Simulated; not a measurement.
# ZrSi2: the cost of one run

Program: an electronic-structure code. Level of theory: DFT PBE, scalar-relativistic, plane waves, PAW. These are calculated values, not measurements.

6 further runs of the same task are left out: 1 that didn't finish, 5 set aside as unsound or not needed.

### 1 The structure to begin with

The structure is orthorhombic, space group Cmcm (No. 63). Conventional cell: a = 3.705 Å, b = 14.788 Å, c = 3.679 Å, α = 90.00°, β = 90.00°, γ = 90.00°. Around Zr (site symmetry m2m) lie 10 Si at 2.72 to 2.99 Å. Si (site symmetry m2m) has 2 Si at 2.42 Å and 6 Zr at 2.72 to 2.99 Å in its first shell of neighbours. Si (site symmetry m2m) is surrounded by 4 Si at 2.61 Å and 4 Zr at 2.82 to 2.83 Å.

As a file:

```
CELL_PARAMETERS angstrom
1.85259 -7.39401 0.00000
1.85259 7.39401 0.00000
0.00000 0.00000 3.67907
ATOMIC_POSITIONS crystal
Zr 0.89467 0.10533 0.75000
Zr 0.10533 0.89467 0.25000
Si 0.55310 0.44690 0.75000
Si 0.44690 0.55310 0.25000
Si 0.25031 0.74969 0.75000
Si 0.74969 0.25031 0.25000
```

It is the result of an earlier relaxation at this level (volume 16.80 Å³/atom; gap on the mesh: none (metal)).

The other end member, ZrGe2, comes from an earlier run at this level (6 atoms, E(σ→0) -25551.2572 eV, gap none (metal)).

### 2 The supercell

The supercell (-1 -1 1; -1 -1 -1; 0 -1 0, in the relaxed cell's vectors) has 12 atoms and 8 Si sites. Mesh and smearing are the same for all, so that energies can be compared.

### 3 End member ZrSi2 in the supercell

input.yaml

```yaml
crystal:
  lattice:
    - [-3.7051806665, 0.0, 3.6790720078]
    - [-3.7051806665, 0.0, -3.6790720078]
    - [-1.8525903333, -7.3940131275, 0.0]
  atoms:
    - { symbol: Zr, position: [0.4276667309, 0.6776667309, 0.7893330762] }
    - { symbol: Zr, position: [0.9276667309, 0.1776667309, 0.7893330762] }
    - { symbol: Zr, position: [0.5723332691, 0.3223332691, 0.2106669238] }
    - { symbol: Zr, position: [0.0723332691, 0.8223332691, 0.2106669238] }
    - { symbol: Si, position: [0.5984500275, 0.8484500275, 0.10619989] }
    - { symbol: Si, position: [0.0984500275, 0.3484500275, 0.10619989] }
    - { symbol: Si, position: [0.4015499725, 0.1515499725, 0.89380011] }
    - { symbol: Si, position: [0.9015499725, 0.6515499725, 0.89380011] }
    - { symbol: Si, position: [0.7498438472, 0.9998438472, 0.500624611] }
    - { symbol: Si, position: [0.2498438472, 0.4998438472, 0.500624611] }
    - { symbol: Si, position: [0.2501561528, 0.0001561528, 0.499375389] }
    - { symbol: Si, position: [0.7501561528, 0.5001561528, 0.499375389] }
basis:
  ecutwfc: 420
kpoints:
  mp_grid: { grid: [8, 8, 6] }
hamiltonian:
  xc: pbe
scf:
  occupations: { method: gaussian, width: 0.1 }
output:
  forces: true
  stress: true
  eigenvalues: true
relax:
  adjacent_minimum: "off"
  f_tol: 0.015
  max_steps: 60
  cell: { stress_tol: 0.15 }
```

The run is started by

```sh
$ dft run input.yaml --threads 2 --pin off --max-ram 5120MiB --backend cpu --events-out ev --progress --plain --runs-dir out
```

What time and memory should one allow on 2 threads of Arm Neoverse V1, shared host?

About 2.9 min, with a peak of 1.1 GiB.
